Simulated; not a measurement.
# InCl (SMILES [Cl][In]): HF/STO-3G

What is the electronic atomisation energy of InCl at HF/STO-3G? 

The calculation is run with an electronic-structure code.

34 further runs of the same task are left out: 5 that didn't finish, 29 set aside as unsound or not needed.

## Step 1: Starting point

The species is InCl (2 atoms), meant as a singlet with charge 0. SMILES: `[Cl][In]`. The shape comes from GFN2-xTB, which is rough for such elements, and wasn't checked as a minimum.

Bond lengths: Cl1–In2 2.386 Å.

## Step 2: A single-point energy at HF/STO-3G

The input, in.yaml:

```yaml
crystal:
  periodic: [false, false, false]
  atoms:
    - {symbol: Cl, position_ang: [0.000000, 0.000000, 0.000000]}
    - {symbol: In, position_ang: [0.000000, 0.000000, 2.385660]}
basis:
  gaussian:
    orbitals: STO-3G
hamiltonian:
  xc: hf
accuracy: high
```

Command:

```
$ dft run in.yaml --threads 1 --pin off --max-ram 2610MiB --events-out events.jsonl --progress --plain --runs-dir runs
```

What it wrote:

```text
Warning: RAYON_NUM_THREADS=1 ignored (pool sized by the plan → 1); use --threads N
Functional definition: HF
  name "HF"
  exchange = exact_x
  correlation = 0
637 factors; integrals over basis functions are off by at most 7.3e-9 eV
mean field evaluation 1: about -167009.5419 eV, gradient 9.6e0 eV
mean field evaluation 2: about -167009.5806 eV, gradient 9.6e0 eV
mean field evaluation 4: about -167010.4317 eV, gradient 4.6e-1 eV
mean field evaluation 8: about -167010.4323 eV, gradient 7.0e-6 eV
mean field -167010.43225955 eV, -6137.5201818017 hartree, gradient 1.1e-8 eV, S^2 0.000000; 0 other end points of the search recorded, 0 dependent functions left out
reference -167010.43225955 eV, -6137.5201818017 hartree; 33, 33 occupied and 3, 3 virtual orbitals, 637 factors
Total energy: -167010.43225955 eV, -6137.5201818017 hartree
```

It took 0.44 s on 1 thread of Arm Neoverse V2, shared host.

## Step 3: The Cl atom

The input, job.yaml:

```yaml
crystal:
  periodic: [false, false, false]
  atoms:
    - {symbol: Cl, position_ang: [0.000000, 0.000000, 0.000000]}
basis:
  gaussian:
    orbitals: STO-3G
accuracy: high
hamiltonian:
  xc: hf
magnetization:
  spin_polarized: true
  initial_magnetization: 1
```

Run the same way, it converges to -454.54219 Eh (log not shown).

## Step 4: The In atom at the same level

The input, job.yaml:

```yaml
crystal:
  periodic: [false, false, false]
  atoms:
    - symbol: In
      position_ang: [0.000000, 0.000000, 0.000000]
basis:
  gaussian:
    orbitals: STO-3G
magnetization:
  spin_polarized: true
  initial_magnetization: 1
hamiltonian:
  xc: hf
accuracy: high
```

Run the same way, it converges to -5682.77739 Eh (log not shown).

## Step 5: Summary of results

At HF/STO-3G:

| quantity | value |
| --- | --- |
| molecule: total energy | -6137.52018 Eh |
| Cl atom: total energy | -454.54219 Eh |
| Cl atom: ⟨S²⟩ | 0.750 |
| In atom: total energy | -5682.77739 Eh |
| In atom: ⟨S²⟩ | 0.750 |
| electronic atomisation energy | 5.459 eV |

**Reading.** Taking the molecule apart into free atoms costs 5.46 eV (126 kcal/mol), before zero-point energy and without spin-orbit coupling. Hartree–Fock lacks the correlation of the bonding pairs, which as a rule makes this value much too low; in minimal bases other errors can mask that. In a minimal basis such a difference can be off by several eV, whatever the method. Relativity is left out (molecule) although the molecule holds a heavy atom. Relativity is left out (In atom) although the molecule holds a heavy atom.
